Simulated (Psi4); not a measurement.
# BBrCl2 (bromodichloroborane): B3LYP/6-31G(d) (Cartesian functions)

What is the vertical singlet–triplet gap of BBrCl2 (bromodichloroborane) at B3LYP/6-31G* (Cartesian functions)? 

Program for the calculation: Psi4 1.11.

12 further runs of the same task are left out: 10 that didn't finish, 2 set aside as unsound or not needed.

## Step 1: The system as given

The species is BBrCl2 (4 atoms), meant as a singlet with charge 0. SMILES: `ClB(Cl)Br`. The coordinates come from a PBE0-D4/def2-TZVP relaxation.

Bond lengths: Cl1–B2 1.735 Å, B2–Cl3 1.735 Å, B2–Br4 1.901 Å. Angles: Cl1–B2–Cl3 120.1°, Cl1–B2–Br4 119.9°, Cl3–B2–Br4 119.9°.

## Step 2: A single-point energy at B3LYP/6-31G(d) (Cartesian functions)

bbrcl2.xyz

```xyz
4
BBrCl2
Cl     0.582100     0.666000     1.510800
B      0.037200    -0.038100     0.022100
Cl     0.444300    -1.679200    -0.365600
Br    -1.008100     0.991100    -1.187600
```

job.py

```python
import psi4

psi4.set_memory(1600000000)
psi4.set_num_threads(1)
psi4.core.set_output_file('psi4.out', False)

with open('bbrcl2.xyz') as f:
    atoms = ''.join(f.readlines()[2:])
m = psi4.geometry('0 1\n' + atoms + 'symmetry c1')

psi4.set_options({
    'basis': '6-31G*',
    'puream': False,
    'e_convergence': 1e-09,
    'd_convergence': 1e-08,
    'scf_type': 'pk',
    'dft_radial_points': 99,
    'dft_spherical_points': 590,
})

e, wfn = psi4.energy("b3lyp", return_wfn=True)
print('E =', round(e, 9))
```

Launch:

```bash
$ python job.py
```

psi4.out:

```text
[...]
  Running in c1 symmetry.
[...]
  Nuclear repulsion =  351.409229119585689
[...]
  Multiplicity = 1
[...]
  Nalpha       = 37
  Nbeta        = 37
[...]
    Number of basis functions: 88
[...]
   @RKS iter   1: -3518.89870931840096   -1.08146e+00   1.85918e-02 DIIS/ADIIS
[...]
   @RKS iter  11: -3519.24114131128090   -2.72848e-12   1.86762e-09 DIIS
[...]
    Orbital Energies [Eh]
    ---------------------
    Doubly Occupied:
       1A   -482.883115     2A   -101.572593     3A   -101.572575
       4A    -62.542227     5A    -56.362373     6A    -56.360372
       7A    -56.359608     8A     -9.491420     9A     -9.491397
      10A     -8.729776    11A     -7.252864    12A     -7.252843
      13A     -7.247528    14A     -7.247508    15A     -7.245460
      16A     -7.245441    17A     -6.906506    18A     -6.557280
      19A     -6.549739    20A     -6.547274    21A     -2.651723
      22A     -2.649756    23A     -2.647860    24A     -2.641827
      25A     -2.641702    26A     -0.893483    27A     -0.853310
      28A     -0.806766    29A     -0.529505    30A     -0.457981
      31A     -0.444593    32A     -0.407519    33A     -0.350916
      34A     -0.348842    35A     -0.344916    36A     -0.324997
[...]
  @RKS Final Energy: -3519.24114131128090
   => Energetics <=
    Nuclear Repulsion Energy =            351.4092291195856887
    One-Electron Energy =               -5585.6680101007696067
    Two-Electron Energy =                1837.2343895146645991
    DFT Exchange-Correlation Energy =    -122.2167498447613383
    Empirical Dispersion Energy =           0.0000000000000000
    VV10 Nonlocal Energy =                  0.0000000000000000
    Total Energy =                      -3519.2411413112804439
[...]
 Multipole Moments:
 ------------------------------------------------------------------------------------
     Multipole            Electronic (a.u.)      Nuclear  (a.u.)        Total (a.u.)
 ------------------------------------------------------------------------------------
 L = 1.  Multiply by 2.5417464519 to convert [e a0] to [Debye]
 Dipole X            :         -4.4877408            4.4863051           -0.0014357
 Dipole Y            :          4.4181967           -4.4166878            0.0015089
 Dipole Z            :         -5.1922247            5.1907745           -0.0014502
 Magnitude           :                                                    0.0025380
[...]
```

On the terminal:

```text
E = -3519.241141311
```

Wall time 11 s (1 thread of AMD EPYC 7R43 (Zen 3), shared host); peak memory 0.72 GiB.

## Step 3: The triplet: energy and forces at UB3LYP/6-31G(d) (Cartesian functions)

calc.in

```
memory 1600 mb

molecule {
  0 3
  Cl
  B 1 R2
  Cl 2 R3 1 A3
  Br 2 R4 1 A4 3 D4

  R2 = 1.734618
  R3 = 1.734719
  A3 = 120.13863
  R4 = 1.901389
  A4 = 119.93408
  D4 = -179.98338
  symmetry c1
  no_reorient
  no_com
}

set globals {
  reference uks
  puream false
  e_convergence 1e-09
  d_convergence 1e-08
  scf_type pk
  dft_radial_points 99
  dft_spherical_points 590
  maxiter 200
}

E = gradient('b3lyp/6-31G*')
```

Launch:

```bash
$ psi4 -n 1 calc.in calc.out
```

calc.out, cut to the lines that bear on the results:

```text
[...]
  Running in c1 symmetry.
[...]
  Nuclear repulsion =  351.409230160334801
[...]
  Multiplicity = 3
[...]
  Nalpha       = 38
  Nbeta        = 36
[...]
    Number of basis functions: 88
[...]
   @UKS iter   1: -3518.71027887750733   -8.93028e-01   1.84223e-02 DIIS/ADIIS
[...]
   @UKS iter  15: -3519.05296291924833   -5.00222e-12   3.61080e-09 DIIS
[...]
   @S^2 Observed:                2.005525783E+00
[...]
  @UKS Final Energy: -3519.05296291924833
   => Energetics <=
    Nuclear Repulsion Energy =            351.4092301603348005
    One-Electron Energy =               -5584.6283388276024198
    Two-Electron Energy =                1836.3685730133290690
    DFT Exchange-Correlation Energy =    -122.2024272653097654
    Empirical Dispersion Energy =           0.0000000000000000
    VV10 Nonlocal Energy =                  0.0000000000000000
    Total Energy =                      -3519.0529629192478751
[...]
 Multipole Moments:
 ------------------------------------------------------------------------------------
     Multipole            Electronic (a.u.)      Nuclear  (a.u.)        Total (a.u.)
 ------------------------------------------------------------------------------------
 L = 1.  Multiply by 2.5417464519 to convert [e a0] to [Debye]
 Dipole X            :         -0.0016016            0.0013824           -0.0002192
 Dipole Y            :          7.4563025           -7.0712102            0.3850923
 Dipole Z            :          4.2931619           -4.0713879            0.2217740
 Magnitude           :                                                    0.4443870
[...]
  -Total Gradient:
     Atom            X                  Y                   Z
    ------   -----------------  -----------------  -----------------
       1        0.000006234151    -0.003542874000     0.029190326892
       2       -0.000024121689     0.000566374427     0.000287220401
       3        0.000006233649     0.023428674682    -0.017699816787
       4        0.000011623031    -0.020458340590    -0.011781286624
[...]
```

Wall time 31 s (1 thread of AMD EPYC 7R43 (Zen 3), shared host); peak memory 0.72 GiB.

## Step 4: Results

At B3LYP/6-31G* (Cartesian functions):

| quantity | value |
| --- | --- |
| singlet: total energy | -3519.24114 Eh |
| singlet: dipole moment | 0.01 D |
| singlet: HOMO energy | -8.33 eV |
| singlet: LUMO energy | -1.92 eV |
| singlet: HOMO–LUMO gap | 6.40 eV |
| triplet: total energy | -3519.05296 Eh |
| triplet: dipole moment | 1.13 D |
| triplet: HOMO energy (highest over α and β) | -3.33 eV |
| triplet: ⟨S²⟩ | 2.006 |
| triplet: largest force on an atom | 1.512 eV/Å |
| vertical energy of the triplet above the singlet | 5.121 eV |

In words: At this shape the triplet lies 5.12 eV (494 kJ/mol) above the singlet.
